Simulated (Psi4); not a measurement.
**BH2SClO (SMILES OB(S)Cl) at M06-L/def2-SVPD**

What is the energy change on altering one bond length of BH2SClO at M06-L/def2-SVPD? 

The calculation is run with Psi4 1.11.

2 further runs of the same task are left out: 2 set aside as unsound or not needed.

### Step 1. The system as given

BH2SClO has 6 atoms, charge 0, and is taken as a singlet. As SMILES, `OB(S)Cl`. Geometry: relaxed at PBE0-D4/def2-TZVP. This is one conformer, not always the lowest.

Bond lengths: O1–B2 1.348 Å, B2–S3 1.800 Å, B2–Cl4 1.770 Å, O1–H5 0.962 Å, S3–H6 1.344 Å. Angles: O1–B2–S3 121.5°, O1–B2–Cl4 120.9°, S3–B2–Cl4 117.6°, B2–O1–H5 113.2°, B2–S3–H6 94.9°.

### Step 2. A single-point energy at M06-L/def2-SVPD

The input, calc.in:

```
memory 1600 mb

molecule {
  0 1
  O      0.301700     0.908000    -0.627200
  B     -0.232300    -0.218400    -0.112900
  S      0.333000    -0.896100     1.455800
  Cl    -1.520700    -1.084000    -0.964300
  H     -0.088300     1.162600    -1.468700
  H      1.248600     0.063900     1.671200
  symmetry c1
}

set basis def2-SVPD
set reference rks
set puream true
set e_convergence 1e-09
set d_convergence 1e-08
set scf_type pk
set dft_radial_points 99
set dft_spherical_points 590

e_tot, wfn = energy('m06-l', return_wfn=True)
oeprop(wfn, 'MULLIKEN_CHARGES', 'MAYER_INDICES', 'QUADRUPOLE')
```

Launch:

```sh
$ psi4 -n 1 calc.in calc.out
```

calc.out:

```text
[...]
  Running in c1 symmetry.
[...]
  Nuclear repulsion =  185.660834831533833
[...]
  Multiplicity = 1
[...]
  Nalpha       = 24
  Nbeta        = 24
[...]
    Number of basis functions: 113
[...]
   @RKS iter   1:  -959.22838733890194   -1.65598e-02   6.64041e-03 ADIIS/DIIS
[...]
   @RKS iter  12:  -959.46797802776450   -8.75389e-12   4.89204e-09 DIIS
[...]
    Orbital Energies [Eh]
    ---------------------
    Doubly Occupied:
       1A   -101.154651     2A    -88.518736     3A    -19.020406
       4A     -9.421205     5A     -7.911492     6A     -7.131692
       7A     -7.125314     8A     -7.124257     9A     -6.747623
      10A     -5.825383    11A     -5.820954    12A     -5.816620
      13A     -1.025996    14A     -0.807713    15A     -0.716019
      16A     -0.549569    17A     -0.461315    18A     -0.419014
      19A     -0.379210    20A     -0.360142    21A     -0.324435
      22A     -0.313557    23A     -0.301203    24A     -0.256982
[...]
  @RKS Final Energy:  -959.46797802776450
   => Energetics <=
    Nuclear Repulsion Energy =            185.6608348315338333
    One-Electron Energy =               -1692.5523640444685043
    Two-Electron Energy =                 614.8137079375464964
    DFT Exchange-Correlation Energy =     -67.3901567523762139
    Empirical Dispersion Energy =           0.0000000000000000
    VV10 Nonlocal Energy =                  0.0000000000000000
    Total Energy =                       -959.4679780277645023
[...]
 Multipole Moments:
 ------------------------------------------------------------------------------------
     Multipole            Electronic (a.u.)      Nuclear  (a.u.)        Total (a.u.)
 ------------------------------------------------------------------------------------
 L = 1.  Multiply by 2.5417464519 to convert [e a0] to [Debye]
 Dipole X            :         -2.5113275            2.7267076            0.2153801
 Dipole Y            :         -1.7982685            2.3516676            0.5533991
 Dipole Z            :         -1.5345303            1.2149838           -0.3195466
 Magnitude           :                                                    0.6743509
 L = 2.  Multiply by 1.3450342976 to convert [e a0^2] to [Debye ang]
 Quadrupole XX       :       -159.5302054          131.6347977          -27.8954077
 Quadrupole XY       :        -57.6046920           57.6270158            0.0223238
[...]
  Mulliken Charges: (a.u.)
   Center  Symbol    Alpha    Beta     Spin     Total
       1     O     4.19546  4.19546  0.00000 -0.39092
       2     B     1.88950  1.88950  0.00000  1.22100
       3     S     8.32678  8.32678  0.00000 -0.65357
       4    CL     8.81190  8.81190  0.00000 -0.62380
       5     H     0.41879  0.41879  0.00000  0.16242
       6     H     0.35757  0.35757  0.00000  0.28487
   Total alpha = 24.00000, Total beta = 24.00000, Total charge = -0.00000
  Mayer Bond Indices:
[...]
```

Run time: 54 s. Hardware: 1 thread of AMD EPYC 7R43 (Zen 3), shared host; peak memory 0.64 GiB.

### Step 3. The distorted shape at the same level

The input, calc.inp:

```
memory 1600 mb

molecule geom {
  0 1
  O
  B 1 R2
  S 2 R3 1 A3
  Cl 2 R4 1 A4 3 D4
  H 1 R5 2 A5 4 D5
  H 3 R6 2 A6 1 D6

  R2 = 1.348495
  R3 = 2.3399
  A3 = 121.50232
  R4 = 1.770345
  A4 = 120.87666
  D4 = 179.99061
  R5 = 0.961792
  A5 = 113.21796
  D5 = -0.00537
  R6 = 1.343994
  A6 = 94.85878
  D6 = -0.00693
  symmetry c1
}

set basis def2-SVPD
set reference rks
set puream true
set e_convergence 1e-09
set d_convergence 1e-08
set scf_type pk
set dft_radial_points 99
set dft_spherical_points 590

energy_value, wavefunction = energy('m06-l', return_wfn=True)
```

Launch:

```sh
$ psi4 -n 1 calc.inp calc.out
```

calc.out:

```text
[...]
  Running in c1 symmetry.
[...]
  Nuclear repulsion =  169.156578612509577
[...]
  Multiplicity = 1
[...]
  Nalpha       = 24
  Nbeta        = 24
[...]
    Number of basis functions: 113
[...]
   @RKS iter   1:  -959.19242943060624   -2.78341e-01   6.47661e-03 ADIIS/DIIS
[...]
   @RKS iter  12:  -959.41358081178259   -1.29603e-11   8.53510e-09 DIIS
[...]
    Orbital Energies [Eh]
    ---------------------
    Doubly Occupied:
       1A   -101.178330     2A    -88.509135     3A    -19.046341
       4A     -9.444311     5A     -7.896878     6A     -7.155125
       7A     -7.148406     8A     -7.147212     9A     -6.796900
      10A     -5.810972    11A     -5.808256    12A     -5.800958
      13A     -1.048716    14A     -0.825738    15A     -0.664450
      16A     -0.574255    17A     -0.468098    18A     -0.408650
      19A     -0.394597    20A     -0.360904    21A     -0.332004
      22A     -0.324888    23A     -0.285990    24A     -0.223605
[...]
  @RKS Final Energy:  -959.41358081178259
   => Energetics <=
    Nuclear Repulsion Energy =            169.1565786125095769
    One-Electron Energy =               -1659.2834980929762878
    Two-Electron Energy =                 597.9639952398359810
    DFT Exchange-Correlation Energy =     -67.2506565711518363
    Empirical Dispersion Energy =           0.0000000000000000
    VV10 Nonlocal Energy =                  0.0000000000000000
    Total Energy =                       -959.4135808117825945
[...]
 Multipole Moments:
 ------------------------------------------------------------------------------------
     Multipole            Electronic (a.u.)      Nuclear  (a.u.)        Total (a.u.)
 ------------------------------------------------------------------------------------
 L = 1.  Multiply by 2.5417464519 to convert [e a0] to [Debye]
 Dipole X            :          0.0002785           -0.0003250           -0.0000465
 Dipole Y            :          3.9614751           -3.2273951            0.7340800
 Dipole Z            :          1.3784492           -2.3123667           -0.9339175
 Magnitude           :                                                    1.1878869
[...]
```

Run time: 50 s. Hardware: 1 thread of AMD EPYC 7R43 (Zen 3), shared host; peak memory 0.64 GiB.

### Step 4. Results

At M06-L/def2-SVPD:

| quantity | value |
| --- | --- |
| first shape: total energy | -959.46798 Eh |
| first shape: dipole moment | 1.71 D |
| first shape: HOMO energy | -6.99 eV |
| first shape: LUMO energy | -0.78 eV |
| first shape: HOMO–LUMO gap | 6.21 eV |
| distorted shape: total energy | -959.41358 Eh |
| distorted shape: dipole moment | 3.02 D |
| distorted shape: HOMO energy | -6.08 eV |
| distorted shape: LUMO energy | -1.75 eV |
| distorted shape: HOMO–LUMO gap | 4.34 eV |
| energy change with the B2–S3 bond stretched from 1.800 to 2.340 Å | 1.480 eV |

In words: With the B2–S3 bond stretched from 1.800 to 2.340 Å the energy rises by 1.48 eV (143 kJ/mol). The first shape isn't relaxed at this level, so the change isn't measured from a minimum. Mulliken charges (first shape) run from -0.65 on S3 to +1.22 on B2; in a basis this large or diffuse they mean little.
